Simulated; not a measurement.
# The Ru atom under revPBE: a free atom in a box

A free ruthenium atom, as needed for binding energies. It is solved at Γ with spin polarisation and no symmetry, from 4 unpaired electrons. The moment is free to change.

Computed with an electronic-structure code (DFT revPBE, plane waves (420 eV) with PAW, scalar-relativistic; the PAW data stem from PBE, with regenerated cores, unless a step says otherwise).

**1. The system in its box**

A box of 14.0 × 14.4 × 14.8 Å, with unequal sides, keeps the periodic images far apart.

Coordinates:

```
CELL_PARAMETERS angstrom
14.00000 0.00000 0.00000
0.00000 14.40000 0.00000
0.00000 0.00000 14.80000
ATOMIC_POSITIONS crystal
Ru 0.50000 0.50000 0.50000
```

**2. Start with 4 unpaired electrons**

Input file input.yaml:

```yaml
crystal:
  lattice:
    - [14.0, 0.0, 0.0]
    - [0.0, 14.4, 0.0]
    - [0.0, 0.0, 14.8]
  atoms:
    - { symbol: Ru, position: [0.5, 0.5, 0.5], spin: 4.0 }
  symmetry: { detect: false, time_reversal: true }
hamiltonian:
  xc: revpbe
  pseudopotentials:
    kind: paw
    paw:
      Ru: "pseudopotentials/Ru.paw"
basis:
  ecutwfc: 420
  fft_grid_basis: typed
kpoints:
  mp_grid: { grid: [1, 1, 1], shift: [0, 0, 0] }
magnetization:
  spin_polarized: true
scf:
  occupations: { method: fermi_dirac, width: 0.01 }
```

Launch:

```console
$ dft run input.yaml --threads 4 --pin off --max-ram 8192MiB --backend cpu --events-out ev --progress --plain --runs-dir out
```

Output, cut to the lines that bear on the results:

```text
Warning: RAYON_NUM_THREADS=4 ignored (pool sized by the plan → 4); use --threads N
[...]
Pseudopotentials: kind: paw
Pseudopotential: Ru, paw, valence charge 16, recommended cutoff 420 eV (normal), <dir>
Functional definition: revPBE
[...]
Crystal: 1 atoms, lattice volume = 2983.680 Å³
Basis set: ecut = 420 eV, 58327 PW (Γ)
Bands: 14, of which v1, the nominal top of the filled ones, is band 8 counted from 1 (7 counted from 0)
Symmetry: 1 space group operations
k-points: 1
[...]
Starting moments: Σ|m| = 4 μB on 1 of 1 site
[...]
SCF iter   1: F=—  HF=-5877.182128 eV  |F-HF|=—  |Δ(HF+E_count)|=         —  Δρ=3.92e-4 (↑3.92e-4 ↓2.15e-4)  dr2=1.32e-2  dr2_m=1.45e-3  M=4.000 μB ∫|m|=4.001 μB  β_m=0.30  ethr=7.90e-5  ⟨swp⟩=1.5  Hψ=235  notcnv=0
[...]
spin=Collinear: Resta preconditioning applied to the charge; magnetization (m = ρ↑ − ρ↓) channel mixes plain (no charge-response kernel on spin).
[...]
SCF iter  11: F=-5877.753983 eV  HF=-5877.753983 eV  |F-HF|=1.15e-9  |Δ(HF+E_count)|=   4.31e-8  Δρ=5.77e-7 (↑1.05e-7 ↓5.77e-7)  dr2=4.47e-9  dr2_m=2.50e-9  M=4.000 μB ∫|m|=4.010 μB  ethr=2.78e-10  ⟨swp⟩=1.0  Hψ=79  notcnv=0
[...]
iteration 11: the least curvature of the free energy that was read at this close is 0.002 (0.094 in the run's own bands): near zero (its residual is 0.005), and the free energy falls along no way that was tried (none was if the reading's last walks met no value under 0.05)
SCF converged after 11 iterations
Magnetization: 4.0000 μB (10.0000 up, 6.0000 down)
Absolute magnetization: 4.0078 μB (∫|ρ↑−ρ↓|, with the PAW one-centre terms)
Spin contamination: 0.0017 ħ² per cell (⟨S²⟩ above its minimum at these occupations)
Per-site moments (μB) at R_I (Å): [(3.9999259961830873, 5.775)]
Free energy (F): -5877.753983 eV
[...]
E sigma→0 (E₀):  -5877.753983 eV
Fermi energy:    -3.590231 eV
[...]
--- Band table (eV) ---
  k-point 0 ↑: bands = ["-76.7597", "-46.8850", "-46.8849", "-46.8848", "-6.0859", "-6.0858", "-6.0858", "-5.3226", "-5.3226", "-4.5325", "-0.9977", "-0.9961", "-0.9941", "-0.1558"]
[...]
```

Wall time 23 s (4 threads of Arm Neoverse V1, shared host); peak memory 1.6 GiB.

**3. Outcome**

| quantity | value |
| --- | --- |
| start 4: end moment | 4.00 μB |
| gap between levels | 0.95 eV |
| above hcp | 6.12 eV/atom |

The run keeps its 4.00 μB. It lies 6.12 eV above the element's usual form at the same level (hcp, from a run of its own). If this is the atom's lowest state, that is the cohesive energy, without zero-point motion.

The gaps are Kohn-Sham values of a semilocal functional, not quasiparticle or optical gaps. Such gaps usually fall short of the measured ones.
